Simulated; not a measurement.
# BrK (SMILES [K][Br]): RPA@r2SCAN/def2-TZVPD (sfX2C, accuracy low)

What is the vertical electron affinity of BrK at RPA@r2SCAN/def2-TZVPD (sfX2C, accuracy low)? 

Program for the calculation: unnamed code.

## Step 1: The system as given

BrK has 2 atoms, charge 0, and is taken as a singlet. As SMILES, `[K][Br]`. Geometry: relaxed at PBE0-D4/def2-TZVP.

Bond lengths: K1–Br2 2.848 Å.

## Step 2: The energy at RPA@r2SCAN/def2-TZVPD (sfX2C, accuracy low)

in.yaml reads:

```yaml
crystal:
  periodic: [false, false, false]
  atoms:
    - symbol: K
      position_ang: [1.227000, -0.459700, 0.613400]
    - symbol: Br
      position_ang: [-1.197500, 0.399500, -0.609300]
basis:
  gaussian:
    orbitals: def2-TZVPD
hamiltonian:
  xc: r2scan
  pseudopotentials: {relativity: scalar}
correlation:
  method: rpa
accuracy: low
output: {orbitals: {seedname: orbitals}}
```

Command:

```console
$ dft run in.yaml --threads 1 --pin off --max-ram 2610MiB --events-out events.jsonl --progress --plain --runs-dir runs
```

What it wrote:

```text
Warning: RAYON_NUM_THREADS=1 ignored (pool sized by the plan → 1); use --threads N
Functional definition: r2SCAN
  name "r2SCAN"
  parameter k0 = 0.174
  parameter k1 = 0.065
  parameter a1 = 4.9479
  exchange = r2scan_x(k0 = k0, k1 = k1, a1 = a1)
  correlation = r2scan_c
696 factors; integrals over basis functions are off by at most 6.6e-4 eV
mean field evaluation 1: about -87097.9468 eV, gradient 1.9e1 eV
mean field evaluation 2: about -87097.9432 eV, gradient 1.9e1 eV
mean field evaluation 4: about -87099.3526 eV, gradient 3.1e0 eV
mean field evaluation 8: about -87099.3649 eV, gradient 4.8e-2 eV
mean field evaluation 16: about -87099.3649 eV, gradient 4.3e-6 eV
mean field -87099.36489153 eV, -3200.8426216937 hartree, gradient 1.7e-6 eV, S^2 0.000000; 0 other end points of the search recorded, 0 dependent functions left out
14 core orbitals not correlated: weight in the atoms' cores, before any rotation towards them, 1.000 or more for the frozen orbitals, at most 0.000 for the correlated occupied ones
reference -87032.67125046 eV, -3198.3916755910 hartree; 13, 13 occupied and 66, 66 virtual orbitals, 696 factors
Total energy: -87049.98177740 eV, -3199.0278257225 hartree
Relativity: scalar
```

Run time: 9.3 s. Hardware: 1 thread of Arm Neoverse V1, shared host; peak memory 0.16 GiB.

## Step 3: The doublet anion

Edit in.yaml of step 2 so:

```diff
@@ -10,2 +10,6 @@
     orbitals: def2-TZVPD
+total_charge: -1
+magnetization:
+  spin_polarized: true
+  initial_magnetization: 1
 hamiltonian:
```

Command:

```console
$ dft run in.yaml --threads 1 --pin off --max-ram 2610MiB --events-out events.jsonl --progress --plain --runs-dir runs
```

What it wrote, cut to the lines that bear on the results:

```text
Warning: RAYON_NUM_THREADS=1 ignored (pool sized by the plan → 1); use --threads N
[... 2 set-up lines as earlier in the session ...]
[...]
696 factors; integrals over basis functions are off by at most 6.6e-4 eV
[...]
mean field -87099.94823219 eV, -3200.8640590678 hartree, gradient 1.8e-6 eV, S^2 0.750094; 6 other end points of the search recorded, 0 dependent functions left out
14 core orbitals not correlated: weight in the atoms' cores, before any rotation towards them, 1.000 or more for the frozen orbitals, at most 0.000 for the correlated occupied ones
reference -87033.11753024 eV, -3198.4080760704 hartree; 14, 13 occupied and 65, 66 virtual orbitals, 696 factors
Total energy: -87050.87036768 eV, -3199.0604808129 hartree
Relativity: scalar
```

Wall time 49 s (1 thread of Arm Neoverse V1, shared host); peak memory 0.25 GiB.

## Step 4: Results

Level: RPA@r2SCAN/def2-TZVPD (sfX2C, accuracy low), 14 core orbitals frozen.

| quantity | value |
| --- | --- |
| singlet BrK: total energy | -3199.02783 Eh |
| singlet BrK: HOMO energy (r2SCAN Kohn–Sham orbitals) | -4.85 eV |
| singlet BrK: LUMO energy (r2SCAN Kohn–Sham orbitals) | -1.20 eV |
| singlet BrK: HOMO–LUMO gap (r2SCAN Kohn–Sham orbitals) | 3.65 eV |
| singlet BrK: RPA correlation energy (valence) | -636.2 mEh |
| doublet anion: total energy | -3199.06048 Eh |
| doublet anion: HOMO energy (r2SCAN Kohn–Sham orbitals) (highest over α and β) | 0.81 eV |
| doublet anion: LUMO energy (r2SCAN Kohn–Sham orbitals) (lowest over α and β) | 1.18 eV |
| doublet anion: RPA correlation energy (valence) | -652.4 mEh |
| doublet anion: ⟨S²⟩ | 0.750 |
| vertical electron affinity (to the doublet anion) | 0.889 eV |

**Reading.** At fixed nuclei the extra electron is bound by 0.89 eV (20.5 kcal/mol). The accuracy setting (singlet BrK) is loose, so the last digits carry no meaning. The basis (singlet BrK) was contracted for non-relativistic atoms, which limits what the relativistic Hamiltonian can do in the core. The HOMO of this anion lies above zero, so its frontier levels hang on the basis. The accuracy setting (doublet anion) is loose, so the last digits carry no meaning. 
